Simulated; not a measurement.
**W (W (110), 6 layers): how the settings move a single-point run**

Aim: see which settings change the result for W (W (110), 6 layers), by how much, and at what cost.

Program: an electronic-structure code. Level of theory: reference: DFT, PBE, norm-conserving pseudopotentials, the program's default files, scalar-relativistic. These are calculated values, not measurements.

2 further runs of the same task are left out: 2 that didn't finish.

### 1 The structure to begin with

The structure is orthorhombic, space group Cmme (No. 67). Conventional cell: a = 3.184 Å, b = 4.502 Å, c = 27.256 Å, α = 90.00°, β = 90.00°, γ = 90.00°. W (site symmetry mm2) has 6 W at 2.69 to 2.76 Å as nearest neighbours. W (site symmetry mm2) has 8 W at 2.69 to 2.76 Å as nearest neighbours. W (site symmetry mm2) has 8 W at 2.76 Å as nearest neighbours.

Structure file:

```xyz
6
Lattice="2.7570 0.0000 0.0000 -0.9190 2.5993 0.0000 0.0000 0.0000 27.2555" Properties=species:S:1:pos:R:3 pbc="T T T"
W     0.4595    0.6498    8.0756
W     1.3785    1.9495   10.2432
W     0.4595    0.6498   12.5033
W     1.3785    1.9495   14.7522
W     0.4595    0.6498   17.0123
W     1.3785    1.9495   19.1799
```

### 2 Baseline

File input.yaml:

```yaml
crystal:
  lattice:
    - [2.7570193923, 0.0, 0.0]
    - [-0.9190064641, 2.5993428109, 0.0]
    - [0.0, 0.0, 27.2555]
  atoms:
    - { symbol: W, position: [0.25, 0.25, 0.2962942737] }
    - { symbol: W, position: [0.75, 0.75, 0.3758207714] }
    - { symbol: W, position: [0.25, 0.25, 0.4587453341] }
    - { symbol: W, position: [0.75, 0.75, 0.5412546662] }
    - { symbol: W, position: [0.25, 0.25, 0.6241792281] }
    - { symbol: W, position: [0.75, 0.75, 0.7037057265] }
kpoints:
  mp_grid: { grid: [13, 13, 1] }
scf:
  occupations: { method: fermi_dirac, width: 0.1 }
hamiltonian:
  xc: pbe
  pseudopotentials: { kind: nc }
output:
  forces: true
  stress: true
  eigenvalues: true
efield:
  axis: 3
  amplitude: 0
  dipole_correction: true
```

Run with:

```
dft run input.yaml --threads 2 --pin off --max-ram 4096MiB --backend cpu --events-out ev --progress --plain --runs-dir out
```

The main lines of its log:

```text
[...]
Basis set: ecut = 1006.821291 eV, 14127 PW (Γ), exchange–correlation on 60×60×576 points (8 copies of the dense FFT grid, shifted against one another)
[...]
k-points: 49 of 169
[...]
SCF iter   1: F=—  HF=-12383.669489 eV  |F-HF|=—  |Δ(HF+E_count)|=         —  Δρ=4.75e-2  dr2=1.86e1  ethr=3.10e-3  p=0.000 e·Å  D=2.29e-13 V/Å  ΔV_dip=-0.00 eV  dr2_dipole=9.78e-7  V_vac-E_F(+/−)=7.08/7.08 eV  ⟨swp⟩=9.2  Hψ=29273  notcnv=0  defer=47
[...]
preconditioner: auto → LDOS  [metal: Δε(μ)=0.005 eV  Ē_g=6.639 eV  σ=0.100 eV  W_gap=0.01  n_scr=20 (ndim 8)  ℏωp=15.9 eV  f_vac=0.446  D(μ)=4.10/eV (n_scr^D=16)  β→1.0]
SCF iter   2: F=—  HF=-12381.594128 eV  |F-HF|=—  |Δ(HF+E_count)|=    2.08e0  Δρ=9.03e-3  dr2=4.48e-1  ethr=3.10e-3  p=0.000 e·Å  D=2.07e-5 V/Å  ΔV_dip=-0.00 eV  dr2_dipole=1.66e-6  V_vac-E_F(+/−)=4.70/4.70 eV  ⟨swp⟩=4.8  Hψ=7491  notcnv=0  defer=128
[...]
SCF iter   6: F=—  HF=-12381.559790 eV  |F-HF|=—  |Δ(HF+E_count)|=   9.80e-4  Δρ=4.07e-5  dr2=1.06e-5  ethr=9.22e-8  p=-0.000 e·Å  D=-2.73e-7 V/Å  ΔV_dip=0.00 eV  dr2_dipole=9.39e-12  V_vac-E_F(+/−)=4.81/4.81 eV  ⟨swp⟩=3.3  Hψ=5707  notcnv=0  defer=129
SCF iter   7: F=-12381.559790 eV  HF=-12381.559790 eV  |F-HF|=6.86e-9  |Δ(HF+E_count)|=   3.33e-7  Δρ=4.28e-6  dr2=4.71e-8  ethr=1.19e-10  p=-0.000 e·Å  D=-3.98e-8 V/Å  ΔV_dip=0.00 eV  dr2_dipole=9.60e-12  V_vac-E_F(+/−)=4.81/4.81 eV  ⟨swp⟩=18.5  Hψ=23045  not
[...]
SCF converged after 7 iterations
Free energy (F): -12381.559790 eV
[...]
E sigma→0 (E₀):  -12381.501151 eV
[...]
Fermi energy:    8.582298 eV
Dipole field:    D = -0.000004 V/Å  (p = -0.000005 e·Å, saw-weighted, corrected)
[...]
  P = ⅓ Tr σ = -1.8639 GPa (-18.639 kbar)
[...]
```

Run time: 69 s. Hardware: 2 threads of Intel Xeon Platinum 8488C (Sapphire Rapids), shared host; peak memory 1.5 GiB.

### 3 Changing settings: dr2_threshold 1.0e-05, dispersion d3bj, accuracy medium

Changes to input.yaml since step 2:

```diff
@@ -16,2 +16,3 @@
   occupations: { method: fermi_dirac, width: 0.1 }
+  convergence: { dr2_threshold: 1.0e-05 }
 hamiltonian:
@@ -19,2 +20,3 @@
   pseudopotentials: { kind: nc }
+  dispersion: d3bj
 output:
@@ -27 +29,2 @@
   dipole_correction: true
+accuracy: medium
```

Run with:

```
dft run input.yaml --threads 2 --pin off --max-ram 4096MiB --backend cpu --events-out ev --progress --plain --runs-dir out
```

Log:

```text
Warning: scf.convergence.dr2_threshold = 1e-5 eV is looser than this run's default, which is 1e-7 eV or tighter. The error in the forces grows as the threshold's square root, so leave the key out unless less accurate forces are enough
Warning: output.stress: scf.convergence.dr2_threshold = 1e-5 eV is looser than the 6e-10 eV advised for a printed stress (1e-10 eV for each atom of the cell: 6). What an SCF threshold leaves in a stress goes as its square root, and in the free energy as the threshold itself, and one threshold admits the most on a small cell: of the crystals measured, under no hybrid functional and no lock of the moments, on runs that ended without the residual-converged pass, on stresses that held no estimate of that error, the worst erred by over 100 MPa in a component at 1e-7 eV an atom and by under 5 at 1e-10. Set scf.convergence.dr2_threshold to 6e-10 eV or tighter. The threshold is an SCF's pass mark: one that does not reach it within its budget of iterations ends unconverged, or closes short of it on a stop that the run arms, and scf.convergence.dr2_threshold's page says what that costs each kind of run
Engine: dft
Pseudopotentials: kind: nc
Pseudopotential: W, nc, valence charge 14, recommended cutoff 1006.821291 eV (normal), W.nc.paw (PseudoDojo's, or run here from an input of PseudoDojo's: the run reads no file of this project's for it)
Functional definition: PBE
  parameter kappa = 0.804
  parameter beta = 0.06672455060314922
  exchange = pbe_x(kappa = kappa, mu = beta*pi^2/3)
  correlation = pbe_c(beta = beta)
Crystal: 6 atoms, lattice volume = 195.325 Å³
Basis set: ecut = 1006.821291 eV, 14127 PW (Γ), exchange–correlation on 60×60×576 points (8 copies of the dense FFT grid, shifted against one another)
Bands: 51, of which v1, the nominal top of the filled ones, is band 42 counted from 1 (41 counted from 0)
Symmetry: 4 space group operations
k-points: 49 of 169
Non-local potential: W, projectors of the file, l = 0: 2, l = 1: 2, l = 2: 2, l = 3: 2
Initial density: superposition of atomic densities (neutral atoms: chi_scale 0, normalization atom)
Initial wavefunctions: pseudopotential atomic-orbital guess
Functional: x = pbe(κ = 0.804, μ = 0.2195149727645171), c = pbe(β = 0.06672455060314922)
SCF iter   1: F=—  HF=-12386.997438 eV  |F-HF|=—  |Δ(HF+E_count)|=         —  Δρ=4.75e-2  dr2=1.86e1  ethr=3.10e-3  p=0.000 e·Å  D=2.29e-13 V/Å  ΔV_dip=-0.00 eV  dr2_dipole=9.78e-7  V_vac-E_F(+/−)=7.08/7.08 eV  ⟨swp⟩=9.2  Hψ=29273  notcnv=0  defer=47
efield: sawtooth ramp at fractional position 0.9500 (placed from the atoms, in the widest stretch of the axis that holds none; the zero of the levels goes with the place), width 0.1000; the density the first Hamiltonian is built on has a dipole p = 0.000 e·Å; the dipole correction subtracts the counter field D = 2.29e-13 V/Å, which shifts the + side's vacuum level by -0.00 eV against the − side's; the planar-averaged density in the ramp window peaks in size at 2.1e-8 e/Å³
automatic band count: the SCF goes on with 60 bands, as 51 were too few: the levels above may hold too much charge
preconditioner: auto → LDOS  [metal: Δε(μ)=0.005 eV  Ē_g=6.639 eV  σ=0.100 eV  W_gap=0.01  n_scr=20 (ndim 8)  ℏωp=15.9 eV  f_vac=0.446  D(μ)=4.10/eV (n_scr^D=16)  β→1.0]
SCF iter   2: F=—  HF=-12384.922077 eV  |F-HF|=—  |Δ(HF+E_count)|=    2.08e0  Δρ=9.03e-3  dr2=4.48e-1  ethr=3.10e-3  p=0.000 e·Å  D=2.07e-5 V/Å  ΔV_dip=-0.00 eV  dr2_dipole=1.66e-6  V_vac-E_F(+/−)=4.70/4.70 eV  ⟨swp⟩=4.8  Hψ=7491  notcnv=0  defer=128
SCF iter   3: F=—  HF=-12384.897930 eV  |F-HF|=—  |Δ(HF+E_count)|=   2.41e-2  Δρ=3.63e-3  dr2=1.27e-1  ethr=5.33e-4  p=-0.000 e·Å  D=-3.17e-6 V/Å  ΔV_dip=0.00 eV  dr2_dipole=1.06e-7  V_vac-E_F(+/−)=4.85/4.85 eV  ⟨swp⟩=2.2  Hψ=3980  notcnv=0  defer=131
SCF iter   4: F=—  HF=-12384.887995 eV  |F-HF|=—  |Δ(HF+E_count)|=   9.93e-3  Δρ=1.18e-3  dr2=1.18e-2  ethr=1.51e-4  p=0.000 e·Å  D=1.35e-7 V/Å  ΔV_dip=-0.00 eV  dr2_dipole=4.11e-9  V_vac-E_F(+/−)=4.81/4.81 eV  ⟨swp⟩=2.2  Hψ=3567  notcnv=0  defer=129
SCF iter   5: F=—  HF=-12384.886758 eV  |F-HF|=—  |Δ(HF+E_count)|=   1.24e-3  Δρ=1.63e-4  dr2=7.75e-5  ethr=1.40e-5  p=0.000 e·Å  D=2.68e-7 V/Å  ΔV_dip=-0.00 eV  dr2_dipole=6.08e-11  V_vac-E_F(+/−)=4.81/4.81 eV  ⟨swp⟩=2.2  Hψ=3847  notcnv=0  defer=129
SCF iter   6: F=—  HF=-12384.887739 eV  |F-HF|=—  |Δ(HF+E_count)|=   9.80e-4  Δρ=4.14e-5  dr2=1.04e-5  ethr=1.19e-8  p=-0.000 e·Å  D=-2.73e-7 V/Å  ΔV_dip=0.00 eV  dr2_dipole=6.99e-12  V_vac-E_F(+/−)=4.81/4.81 eV  ⟨swp⟩=20.2  Hψ=22157  notcnv=0
SCF iter   7: F=-12384.887738 eV  HF=-12384.887738 eV  |F-HF|=2.62e-9  |Δ(HF+E_count)|=   6.82e-7  Δρ=3.78e-6  dr2=4.27e-8  ethr=1.19e-8  p=-0.000 e·Å  D=-4.29e-8 V/Å  ΔV_dip=0.00 eV  dr2_dipole=6.28e-12  V_vac-E_F(+/−)=4.81/4.81 eV  ⟨swp⟩=7.3  Hψ=11082  notcnv=0
SCF 1 converged in 7 iterations: F = -12384.887738 eV  dr2 = 4.27e-8
SCF converged after 7 iterations
Free energy (F): -12384.887738 eV
Harris-Foulkes:  -12384.887738 eV  (|F-HF|=2.62e-9)
Internal energy: -12384.770462 eV  (E = F + TS)
E sigma→0 (E₀):  -12384.829100 eV
Entropy (-TS):   -0.117277 eV (-19.546 meV/atom)
Fermi energy:    8.582301 eV
Dipole field:    D = -0.000003 V/Å  (p = -0.000004 e·Å, saw-weighted, corrected)
Work function:   Φ+ = 4.8127 eV   Φ− = 4.8126 eV
Levels:          The Fermi level and band energies are counted from a zero that moves with the ramp; work functions are not
--- Per-component energies (eV) ---
  E_band       = -1659.605325
  E_kinetic    = 3308.700817
  E_local      = -113148.840022  (includes V_loc(G=0)·N_el)
  E_nonlocal   = 2054.538508
  E_hartree    = 53991.587170
  E_xc         = -2701.885667
  E_vxc        = -1857.133909  (∫ρ·V_xc dr)
  E_efield     = 0.000000  (sawtooth field / dipole correction)
  E_vefield    = 0.000000  (∫n·V_field dr)
  E_ewald      = 44114.456682
  E_disp       = -3.327949  (pairwise vdW)
  E_smearing   = -0.117277  (= −TS)
  E_closure    = 0.000000  (closes the sum)
  Σ components = -12384.887738   (vs F -12384.887738, Δ=0.00e0)
--- Forces (eV/Å), atoms counted from 1 ---
  atom   1  W      0.00000000    -0.00000000     0.14603123
  atom   2  W      0.00000000    -0.00000000     0.11133933
  atom   3  W      0.00000000    -0.00000000     0.03052834
  atom   4  W      0.00000000     0.00000000    -0.03053439
  atom   5  W      0.00000000    -0.00000000    -0.11133188
  atom   6  W      0.00000000    -0.00000000    -0.14602974
  max |Σ_I F_I| component: 2.89e-6 eV/Å
--- Stress (GPa, compression-positive) ---
       -5.423440      -0.769617      -0.000000
       -0.769617      -5.967641       0.000000
        0.000000      -0.000000      -2.029454
  P = ⅓ Tr σ = -4.4735 GPa (-44.735 kbar)
--- Band table (eV; the first three rows and the last of 49) ---
  k-point 0: bands = ["-65.6366", "-65.6057", "-65.5710", "-65.5396", "-65.4159", "-65.4157", "-30.3951", "-30.2450", "-29.9935", "-29.6635", "-29.6102", "-29.5456", "-29.4340", "-29.3823", "-29.3035", "-29.2571", "-29.2570", "-29.2530", "-29.2454", "-29.2423", "-29.1299", "-29.1258", "-28.9949", "-28.9949", "-0.7296", "0.0189", "1.1394", "2.1381", "2.4847", "2.5272", "5.1454", "5.4137", "5.9330", "6.5867", "6.8070", "7.0699", "7.1047", "7.3245", "7.4342", "7.4412", "7.4919", "7.5611", "8.2256", "8.7006", "9.2683", "9.4770", "10.1925", "10.2359", "10.5570", "10.5822", "10.7788", "10.8356", "10.8761", "10.9312", "11.0022", "11.2226", "11.2616", "11.5150", "11.6204", "12.9711"]
  k-point 1: bands = ["-65.6316", "-65.6013", "-65.5674", "-65.5372", "-65.4130", "-65.4129", "-30.3754", "-30.2345", "-30.0014", "-29.7034", "-29.6253", "-29.5568", "-29.4386", "-29.4232", "-29.2915", "-29.2880", "-29.2839", "-29.2764", "-29.2709", "-29.2622", "-29.1515", "-29.1435", "-29.0205", "-29.0205", "-0.5237", "0.2144", "1.3282", "2.3378", "2.6903", "2.7371", "5.1931", "5.4479", "5.9500", "6.5936", "6.5997", "6.8653", "7.1023", "7.2086", "7.2167", "7.2882", "7.5914", "7.8115", "8.4082", "8.4567", "8.8823", "9.6965", "10.0032", "10.0665", "10.4136", "10.4469", "10.6227", "10.8009", "10.8693", "10.9614", "11.1719", "11.3849", "11.5534", "11.6393", "11.8123", "13.1108"]
  k-point 2: bands = ["-65.6173", "-65.5888", "-65.5577", "-65.5308", "-65.4050", "-65.4049", "-30.3191", "-30.2090", "-30.0331", "-29.8097", "-29.6858", "-29.6218", "-29.5449", "-29.4256", "-29.3814", "-29.3776", "-29.3332", "-29.3326", "-29.3038", "-29.2521", "-29.2293", "-29.1995", "-29.0572", "-29.0561", "0.0586", "0.7526", "1.8237", "2.8490", "3.2434", "3.2930", "5.2941", "5.4933", "5.9269", "6.2379", "6.4678", "6.5846", "6.7091", "6.8483", "7.0514", "7.0624", "7.7184", "7.9496", "8.2456", "8.3817", "9.0589", "9.8592", "9.9078", "10.0370", "10.2742", "10.3550", "10.4183", "10.7968", "10.9171", "10.9886", "11.3186", "11.5320", "11.7778", "11.9553", "12.2383", "13.5134"]
  k-point 48: bands = ["-65.5165", "-65.4911", "-65.4645", "-65.4432", "-65.3152", "-65.3151", "-30.4205", "-30.3590", "-30.2565", "-30.1416", "-30.0583", "-30.0517", "-29.9857", "-29.9593", "-29.9573", "-29.9370", "-29.8588", "-29.7643", "-29.7089", "-29.5324", "-29.5300", "-29.5259", "-29.3285", "-29.2447", "2.6162", "2.9973", "3.0963", "3.2542", "3.4078", "3.6545", "4.1126", "4.1282", "4.6457", "5.3236", "5.9549", "6.0303", "7.3399", "7.4762", "8.9582", "9.1741", "9.2569", "9.4272", "9.9869", "10.0226", "10.4956", "11.0389", "11.1625", "12.5648", "12.8269", "12.8432", "13.2877", "13.5316", "13.7827", "14.1097", "14.3277", "14.3599", "14.4113", "15.3291", "15.6414", "15.8893"]
```

Run time: 87 s. Hardware: 2 threads of Intel Xeon Platinum 8488C (Sapphire Rapids), shared host; peak memory 1.5 GiB.

The energy moves by -554.7 meV/atom, nearly all of it the dispersion term itself (-554.7 meV/atom); that offset belongs to the model and is no gain or loss of stability; the largest force goes from 0.02 to 0.15 eV/Å.

### 4 All runs together

```tsv
run	ending	energy change	gap (eV)	force (eV/Å)	cycles	time
reference	converged	0	0.00	0.02	7	69 s
1: dr2_threshold 1.0e-05, dispersion d3bj, accuracy medium	converged	-554.7 meV/atom (offset of the dispersion model)	0.00	0.15	7	87 s
```

Residual by cycle in the longest SCF loop of each run; runs are numbered as in the table. The quantity is the density residual dr2, in eV.

```tsv
cycle	reference	run 1
1	18.6	18.6
2	0.448	0.448
3	0.127	0.127
4	0.0118	0.0118
5	7.7e-5	7.7e-5
6	1.1e-5	1.0e-5
7	4.7e-8	4.3e-8
```

What this shows: The energy moves by -554.7 meV/atom, nearly all of it the dispersion term itself (-554.7 meV/atom); that offset belongs to the model and is no gain or loss of stability; the largest force goes from 0.02 to 0.15 eV/Å.
